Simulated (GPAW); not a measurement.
Runs of GPAW 26.7.0 on GaF. Symmetry: F-43m, No. 216, cubic system. Conventional cell: a = 5.692 Å, b = 5.692 Å, c = 5.692 Å, α = 90.00°, β = 90.00°, γ = 90.00°. Around Ga (site symmetry -43m) lie 4 F at 2.46 Å. Around F (site symmetry -43m) lie 4 Ga at 2.46 Å. The cell was built by a generator and needn't be a form met in nature.

```tsv
level	gap on the mesh (eV)	pressure (GPa)	relaxed volume (Å³/atom)
revPBE+D3(BJ)+ATM	2.57	-0.1	24.48
revPBE	(a)	0.0	23.38
revPBE+D3	2.64	0.0	24.92
revPBE+D3(op)	2.57	-0.1	24.43
revPBE+D4	2.14	0.1	(b)
revPBE+D3(BJ)	2.57	-0.1	24.48
```

Alike in all rows: task relaxation of cell and atoms; potentials or basis the program's PAW data sets (release 1.2.1) made for this functional, pw; no spin polarisation; cell relaxed; k mesh 8 × 8 × 8; cutoff (eV) 800; smearing fermi-dirac 0.05 eV.

Q: Fill in the values left out.

A: (a) 2.40; (b) 22.06.

Caveats: the data sets keep Ga 3d, Li 1s and Be 1s frozen, and some such compounds lay over 1.5 % in volume off other programs; the real-space grid changes only in steps as the cell moves.

A k mesh can miss the band edges, and the runs leave out spin-orbit coupling on Ga.

Run times: 6 timed runs behind this (inputs of 2 atoms) needed 38 s to 2.6 min of wall time each (median 81 s), on one thread of Arm Neoverse V2. For example: revPBE cell relaxation, 38 s; revPBE+D3(BJ) cell relaxation, 80 s; revPBE+D3 cell relaxation, 1.8 min; revPBE+D4 cell relaxation, 2.6 min. This isn't a like-for-like benchmark. The hosts were shared, so the times are rough.
